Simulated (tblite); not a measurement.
# BSiNH3F (SMILES F[SiH]1BN1) at IPEA1-xTB

What is the vertical singlet–triplet gap of BSiNH3F at IPEA1-xTB? The job is set up through a Python script.

The calculation is run with tblite 0.8.0.

35 further runs of the same task are left out: 2 that didn't finish, 33 set aside as unsound or not needed.

## Step 1: The molecule

BSiNH3F has 7 atoms, charge 0, and is taken as a singlet. As SMILES, `F[SiH]1BN1`. The shape is that of a GFN2-xTB optimisation.

Bond lengths: F1–Si2 1.628 Å, Si2–B3 1.896 Å, Si2–N4 1.782 Å, B3–N4 1.375 Å, Si2–H5 1.451 Å, B3–H6 1.160 Å, N4–H7 1.007 Å. Some angles: F1–Si2–B3 121.3°, F1–Si2–N4 109.8°, B3–Si2–N4 43.8°, Si2–B3–N4 63.7°, Si2–N4–B3 72.5°, F1–Si2–H5 100.7°, B3–Si2–H5 135.2°, N4–Si2–H5 110.6°, Si2–B3–H6 159.6°, N4–B3–H6 136.7°.

## Step 2: Energy and gradient at IPEA1-xTB

The input, xtb_job.py:

```python
import json
import numpy as np
from tblite.interface import Calculator

symbols = ["F", "Si", "B", "N", "H", "H", "H"]
numbers = np.array([9, 14, 5, 7, 1, 1, 1])
positions = np.array([  # bohr
    [-2.421023, -3.072732, -1.239207],
    [-1.668685, -0.130523, -0.747160],
    [0.387866, 0.825262, 2.026259],
    [1.633857, 0.113837, -0.139008],
    [-2.284433, 0.966803, -3.183263],
    [0.942539, 1.457980, 4.049532],
    [3.409897, -0.160646, -0.767153],
])

xtb = Calculator("IPEA1-xTB", numbers, positions, charge=0, uhf=0)
xtb.set("accuracy", 0.1)
xtb.add("spin-polarization", 1.0)
wfn = xtb.singlepoint()

print(f"E(total): {wfn.get('energy') * 27.211386:.8f} eV")
eps = np.atleast_2d(wfn.get("orbital-energies")) * 27.211386
occ = np.atleast_2d(wfn.get("orbital-occupations"))
filled = occ.sum(axis=0) if eps.shape[0] == 1 else occ[0]
homo = np.nonzero(filled > 0.5)[0].max()
print(f"HOMO {eps[0, homo]:.4f} eV")
if homo + 1 < eps.shape[1]:
    print(f"LUMO {eps[0, homo + 1]:.4f} eV, gap {eps[0, homo + 1] - eps[0, homo]:.4f} eV")
mu = wfn.get("dipole") * 2.541746
print(f"dipole: {np.linalg.norm(mu):.4f} D, components " + " ".join(f"{c:.4f}" for c in mu))
q = wfn.get("charges")
g = wfn.get("gradient")
print("atom     charge      dE/dx        dE/dy        dE/dz   (Eh/bohr)")
for i, s in enumerate(symbols):
    print(f"{s:<2}{i + 1:<3} {q[i]:9.4f} {g[i, 0]:12.7f} {g[i, 1]:12.7f} {g[i, 2]:12.7f}")
print(f"gradient norm {np.linalg.norm(g):.6f} Eh/bohr")
out = {k: np.asarray(wfn.get(k)).tolist() for k in ("energy", "gradient", "charges", "dipole", "orbital-energies", "orbital-occupations")}
out.update(symbols=symbols, positions=(positions * 0.529177210903).tolist())
json.dump(out, open("results.json", "w"))
```

Launch:

```
python xtb_job.py
```

The log of the run:

```text
------------------------------------------------------------
  cycle        total energy    energy error   density error
------------------------------------------------------------
      1     -14.20048044605  -1.4357376E+01   4.1711355E-01
      2     -14.36369865751  -1.6321821E-01   2.6520438E-01
      3     -14.40835728556  -4.4658628E-02   1.6533511E-01
      4     -14.47206190014  -6.3704615E-02   1.2282976E-02
      5     -14.47286743167  -8.0553152E-04   3.3172239E-03
      6     -14.47287525173  -7.8200649E-06   1.7830609E-03
      7     -14.47288885608  -1.3604352E-05   8.3813608E-04
      8     -14.47289012710  -1.2710188E-06   1.7086010E-04
      9     -14.47289018870  -6.1601222E-08   2.1842515E-05
     10     -14.47289019032  -1.6136283E-09   5.0441005E-06
     11     -14.47289019036  -4.0342840E-11   1.8349249E-06
------------------------------------------------------------

 total:                                   0.012 sec
E(total): -393.82740151 eV
HOMO -11.5751 eV
LUMO -7.1332 eV, gap 4.4419 eV
dipole: 1.9118 D, components 1.3643 1.0964 -0.7691
atom     charge      dE/dx        dE/dy        dE/dz   (Eh/bohr)
F 1     -0.1845   -0.0021925   -0.0209865   -0.0044621
Si2      0.3107    0.0214224    0.0255787    0.0385384
B 3     -0.0459    0.0207621   -0.0162822   -0.0368388
N 4     -0.2504   -0.0150615    0.0137916    0.0355873
H 5     -0.0279   -0.0017862    0.0036549   -0.0167853
H 6     -0.0064   -0.0107937   -0.0030456   -0.0114793
H 7      0.2044   -0.0123507   -0.0027109   -0.0045602
gradient norm 0.086815 Eh/bohr
```

It took 0.25 s on 1 thread of Intel Xeon at 2.70GHz, shared host.

## Step 3: The triplet

The input, run.py:

```python
# IPEA1-xTB energy and gradient
import json
import numpy as np
from tblite.interface import Calculator

symbols = ["F", "Si", "B", "N", "H", "H", "H"]
numbers = np.array([9, 14, 5, 7, 1, 1, 1])
positions = np.array([  # bohr
    [-2.421023, -3.072732, -1.239207],
    [-1.668685, -0.130523, -0.747160],
    [0.387866, 0.825262, 2.026259],
    [1.633857, 0.113837, -0.139008],
    [-2.284433, 0.966803, -3.183263],
    [0.942539, 1.457980, 4.049532],
    [3.409897, -0.160646, -0.767153],
])

tb = Calculator("IPEA1-xTB", numbers, positions, charge=0, uhf=2)
tb.set("accuracy", 0.1)
tb.add("spin-polarization", 1.0)
res = tb.singlepoint()

print(f"total energy: {res.get('energy') * 27.211386:.8f} eV")
eps = np.atleast_2d(res.get("orbital-energies")) * 27.211386
occ = np.atleast_2d(res.get("orbital-occupations"))
filled = occ.sum(axis=0) if eps.shape[0] == 1 else occ[0]
homo = np.nonzero(filled > 0.5)[0].max()
print(f"HOMO {eps[0, homo]:.4f} eV")
if homo + 1 < eps.shape[1]:
    print(f"LUMO {eps[0, homo + 1]:.4f} eV, gap {eps[0, homo + 1] - eps[0, homo]:.4f} eV")
mu = res.get("dipole") * 2.541746
print(f"|mu|: {np.linalg.norm(mu):.4f} D, components " + " ".join(f"{c:.4f}" for c in mu))
q = res.get("charges")
g = res.get("gradient")
print("atom     charge      dE/dx        dE/dy        dE/dz   (Eh/bohr)")
for i, s in enumerate(symbols):
    print(f"{s:<2}{i + 1:<3} {q[i]:9.4f} {g[i, 0]:12.7f} {g[i, 1]:12.7f} {g[i, 2]:12.7f}")
print(f"gradient norm {np.linalg.norm(g):.6f} Eh/bohr")
out = {k: np.asarray(res.get(k)).tolist() for k in ("energy", "gradient", "charges", "dipole", "orbital-energies", "orbital-occupations")}
out.update(symbols=symbols, positions=(positions * 0.529177210903).tolist())
json.dump(out, open("results.json", "w"))
```

Launch:

```
python run.py
```

The log of the run:

```text
------------------------------------------------------------
  cycle        total energy    energy error   density error
------------------------------------------------------------
      1     -13.95829866253  -1.4115194E+01   4.4920103E-01
      2     -14.04642317804  -8.8124516E-02   3.2060715E-01
      3     -14.19482270299  -1.4839952E-01   2.2143534E-01
      4     -14.31079681075  -1.1597411E-01   3.5533153E-02
      5     -14.31753126888  -6.7344581E-03   1.8315892E-02
      6     -14.31801301827  -4.8174938E-04   1.0921480E-02
      7     -14.31811514686  -1.0212860E-04   5.2041551E-03
      8     -14.31821906224  -1.0391538E-04   1.5805773E-03
      9     -14.31822096362  -1.9013807E-06   5.8666193E-04
     10     -14.31822133938  -3.7575661E-07   1.1814280E-04
     11     -14.31822135281  -1.3438637E-08   4.8484999E-05
     12     -14.31822135304  -2.2454749E-10   1.9882520E-05
     13     -14.31822135383  -7.9382723E-10   5.7918946E-06
     14     -14.31822135386  -3.1208813E-11   2.0536716E-06
     15     -14.31822135388  -1.2105872E-11   4.1479949E-07
------------------------------------------------------------

 total:                                   0.015 sec
total energy: -389.61864809 eV
HOMO -7.0274 eV
LUMO -6.4506 eV, gap 0.5768 eV
|mu|: 2.6828 D, components 2.5117 0.9401 0.0696
atom     charge      dE/dx        dE/dy        dE/dz   (Eh/bohr)
F 1     -0.1961   -0.0057110   -0.0231081   -0.0089347
Si2      0.3213    0.0672225    0.0217404    0.0512987
B 3     -0.0531   -0.0218963    0.0053362   -0.0552828
N 4     -0.2465   -0.0255291    0.0145956    0.0150056
H 5     -0.0364   -0.0099878    0.0062495    0.0027155
H 6      0.0167   -0.0007926   -0.0124918   -0.0124128
H 7      0.1942   -0.0033057   -0.0123219    0.0076106
gradient norm 0.116624 Eh/bohr
```

Wall time 0.25 s (1 thread of Intel Xeon at 2.70GHz, shared host).

## Step 4: Results

Level: IPEA1-xTB.

```
                                        quantity         value
                           singlet: total energy  -14.47289 Eh
                          singlet: dipole moment        1.91 D
                            singlet: HOMO energy     -11.58 eV
                            singlet: LUMO energy      -7.13 eV
                          singlet: HOMO–LUMO gap       4.44 eV
               singlet: largest force on an atom    2.621 eV/Å
                           triplet: total energy  -14.31822 Eh
                          triplet: dipole moment        2.68 D
  triplet: HOMO energy (as the program lists it)      -7.03 eV
  triplet: LUMO energy (as the program lists it)      -6.45 eV
               triplet: largest force on an atom    4.490 eV/Å
vertical energy of the triplet above the singlet      4.209 eV
```

In words: At this shape the triplet lies 4.21 eV (406 kJ/mol) above the singlet. The largest force (singlet) is 2.62 eV/Å: the shape isn't a stationary point for this species at this level. Mulliken charges (singlet) run from -0.25 on N4 to +0.31 on Si2.
